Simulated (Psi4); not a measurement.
# HF/def2-TZVP (core potential) run of BiH2F (SMILES [H][Bi]([H])[F])

What is the vertical singlet–triplet gap of BiH2F at HF/def2-TZVP (core potential)? 

Program for the calculation: Psi4 1.11.

1 further run of the same task is left out (set aside as unsound or not needed).

**1. The molecule**

BiH2F: 4 atoms, total charge 0, spin state singlet. SMILES: `[H][Bi]([H])[F]`. Geometry: a GFN2-xTB relaxation, a rough one for these elements and not checked as a minimum.

Bond lengths: Bi1–F4 2.086 Å, Bi1–H2 1.769 Å, Bi1–H3 1.768 Å. Angles: H2–Bi1–F4 90.5°, H3–Bi1–F4 90.5°, H2–Bi1–H3 87.9°.

**2. A single-point energy at HF/def2-TZVP (core potential)**

calc.py reads:

```python
import psi4

psi4.set_memory(1600000000)
psi4.set_num_threads(1)
psi4.core.set_output_file('run.log', False)

m = psi4.geometry("""
0 1
Bi     0.030400     0.066290     0.814470
H      1.463220     0.046060    -0.222010
H     -0.640490     1.312350    -0.245560
F     -0.853130    -1.424700    -0.346900
symmetry c1
no_reorient
no_com
""")

psi4.set_options({
    'puream': True,
    'e_convergence': 1e-09,
    'd_convergence': 1e-08,
    'scf_type': 'pk',
})

E, wfn = psi4.energy("scf/def2-TZVP", molecule=m, return_wfn=True)
psi4.oeprop(wfn, "MAYER_INDICES", "WIBERG_LOWDIN_INDICES", "MULLIKEN_CHARGES")
print('E =', round(E, 9))
```

The run is started by

```console
$ python calc.py
```

run.log:

```text
[...]
    !!!  WARNING: ECP capability is in beta. Please check occupations closely.  !!!
[...]
  Running in c1 symmetry.
[...]
  Nuclear repulsion =   69.954017676006416
[...]
  Multiplicity = 1
[...]
  Nalpha       = 17
  Nbeta        = 17
[...]
    Number of basis functions: 93
[...]
   @RHF iter   1:  -314.06932209106702   -2.39084e+00   5.92697e-03 DIIS/ADIIS
[...]
   @RHF iter  13:  -314.18932724905710   -3.92220e-12   2.89944e-09 DIIS
[...]
    Orbital Energies [Eh]
    ---------------------
    Doubly Occupied:
       1A    -26.203916     2A     -6.724353     3A     -4.305858
       4A     -4.301912     5A     -4.297924     6A     -1.483058
       7A     -1.361271     8A     -1.355854     9A     -1.355437
      10A     -1.350497    11A     -1.347880    12A     -0.792415
      13A     -0.570337    14A     -0.569748    15A     -0.546879
      16A     -0.450996    17A     -0.396864
[...]
  @RHF Final Energy:  -314.18932724905710
   => Energetics <=
    Nuclear Repulsion Energy =             69.9540176760064156
    One-Electron Energy =                -653.4562954187319974
    Two-Electron Energy =                 269.3129504936684953
    Total Energy =                       -314.1893272490571007
[...]
 Multipole Moments:
 ------------------------------------------------------------------------------------
     Multipole            Electronic (a.u.)      Nuclear  (a.u.)        Total (a.u.)
 ------------------------------------------------------------------------------------
 L = 1.  Multiply by 2.5417464519 to convert [e a0] to [Debye]
 Dipole X            :         12.2614897          -11.6336076            0.6278822
 Dipole Y            :         19.8502646          -18.7824037            1.0678609
 Dipole Z            :        -27.3922497           28.6163873            1.2241376
 Magnitude           :                                                    1.7415728
[...]
  Mulliken Charges: (a.u.)
   Center  Symbol    Alpha    Beta     Spin     Total
       1    BI    11.11649 11.11649  0.00000  0.76703
       2     H     0.53583  0.53583  0.00000 -0.07166
       3     H     0.53583  0.53583  0.00000 -0.07166
       4     F     4.81186  4.81186  0.00000 -0.62371
   Total alpha = 17.00000, Total beta = 17.00000, Total charge = -0.00000
  Mayer Bond Indices:
[...]
```

The script printed:

```text
E = -314.189327249
```

It took 4.5 s on 1 thread of Intel Xeon Platinum 8259CL at 2.50GHz (Skylake/Cascade Lake), shared host; peak memory 0.33 GiB.

**3. The triplet, same level**

calc.py reads:

```python
import psi4

psi4.set_memory('1600 MB')
psi4.set_num_threads(1)
psi4.core.set_output_file('psi4.out', False)

molecule = psi4.geometry("""
0 3
Bi     0.030400     0.066290     0.814470
H      1.463220     0.046060    -0.222010
H     -0.640490     1.312350    -0.245560
F     -0.853130    -1.424700    -0.346900
units angstrom
symmetry c1
no_reorient
no_com
""")

psi4.set_options({
    'basis': 'def2-TZVP',
    'reference': 'uhf',
    'puream': True,
    'e_convergence': 1e-09,
    'd_convergence': 1e-08,
    'scf_type': 'pk',
    'maxiter': 200,
})

energy_value, wavefunction = psi4.energy("scf", return_wfn=True)
psi4.oeprop(wavefunction, "LOWDIN_CHARGES", "DIPOLE", "MULLIKEN_CHARGES", title="SCF")
print(f'scf energy: {energy_value:.10f} Eh')
for k, v in sorted(psi4.core.scalar_variables().items()):
    print(f'{k:45s} {v:18.10f}')
```

The run is started by

```console
$ python calc.py
```

psi4.out, shortened:

```text
[...]
    !!!  WARNING: ECP capability is in beta. Please check occupations closely.  !!!
[...]
  Running in c1 symmetry.
[...]
  Nuclear repulsion =   69.954017676006416
[...]
  Multiplicity = 3
[...]
  Nalpha       = 18
  Nbeta        = 16
[...]
    Number of basis functions: 93
[...]
   @UHF iter   1:  -313.88552240449826   -2.20704e+00   6.43901e-03 ADIIS/DIIS
[...]
   @UHF iter  22:  -314.03658797564117   -8.07177e-12   9.14974e-09 DIIS
[...]
   @S^2 Observed:                2.026190593E+00
[...]
  @UHF Final Energy:  -314.03658797564117
   => Energetics <=
    Nuclear Repulsion Energy =             69.9540176760064156
    One-Electron Energy =                -653.0291741130645278
    Two-Electron Energy =                 269.0385684614169577
    Total Energy =                       -314.0365879756411687
  UHF NO Occupations:
  HONO-2 :   16  A 1.9942989
  HONO-1 :   17  A 1.0000000
[...]
 Multipole Moments:
 ------------------------------------------------------------------------------------
     Multipole            Electronic (a.u.)      Nuclear  (a.u.)        Total (a.u.)
 ------------------------------------------------------------------------------------
 L = 1.  Multiply by 2.5417464519 to convert [e a0] to [Debye]
 Dipole X            :         12.2062154          -11.6336076            0.5726078
 Dipole Y            :         19.7528529          -18.7824037            0.9704492
 Dipole Z            :        -27.6315340           28.6163873            0.9848533
 Magnitude           :                                                    1.4965251
[...]
  Mulliken Charges: (a.u.)
   Center  Symbol    Alpha    Beta     Spin     Total
       1    BI    11.95738 10.52445  1.43294  0.51817
       2     H     0.58913  0.37663  0.21250  0.03424
       3     H     0.58869  0.37724  0.21146  0.03407
       4     F     4.86479  4.72168  0.14311 -0.58647
   Total alpha = 18.00000, Total beta = 16.00000, Total charge = -0.00000
  Lowdin Charges: (a.u.)
   Center  Symbol    Alpha    Beta     Spin     Total
       1    BI    12.00841 10.49963  1.50878  0.49195
       2     H     0.57556  0.42540  0.15016 -0.00097
[...]
```

Standard output:

```text
scf energy: -314.0365879756 Eh
CURRENT ENERGY                                   -314.0365879756
CURRENT REFERENCE ENERGY                         -314.0365879756
DD SOLVATION ENERGY                                 0.0000000000
HF KINETIC ENERGY                                 169.6393140046
HF POTENTIAL ENERGY                              -483.6759019803
HF TOTAL ENERGY                                  -314.0365879756
HF VIRIAL RATIO                                     2.8512017089
NUCLEAR REPULSION ENERGY                           69.9540176760
ONE-ELECTRON ENERGY                              -653.0291741131
PCM POLARIZATION ENERGY                             0.0000000000
PE ENERGY                                           0.0000000000
SCF ITERATION ENERGY                             -314.0365879756
SCF ITERATIONS                                     22.0000000000
SCF TOTAL ENERGY                                 -314.0365879756
TWO-ELECTRON ENERGY                               269.0385684614
```

Wall time 5.4 s (1 thread of Intel Xeon Platinum 8259CL at 2.50GHz (Skylake/Cascade Lake), shared host); peak memory 0.34 GiB.

**4. Outcome**

Level: HF/def2-TZVP (core potential).

| quantity | value |
| --- | --- |
| singlet: total energy | -314.18933 Eh |
| singlet: dipole moment | 4.43 D |
| singlet: HOMO energy | -10.80 eV |
| singlet: LUMO energy | 0.94 eV |
| singlet: HOMO–LUMO gap | 11.74 eV |
| triplet: total energy | -314.03659 Eh |
| triplet: dipole moment | 3.80 D |
| triplet: HOMO energy (highest over α and β) | -6.50 eV |
| triplet: LUMO energy (lowest over α and β) | -2.76 eV |
| triplet: ⟨S²⟩ | 2.026 |
| vertical energy of the triplet above the singlet | 4.156 eV |

At this shape the triplet lies 4.16 eV (96 kcal/mol) above the singlet. Mulliken charges (triplet) run from -0.59 on F4 to +0.52 on Bi1; they depend strongly on the basis.
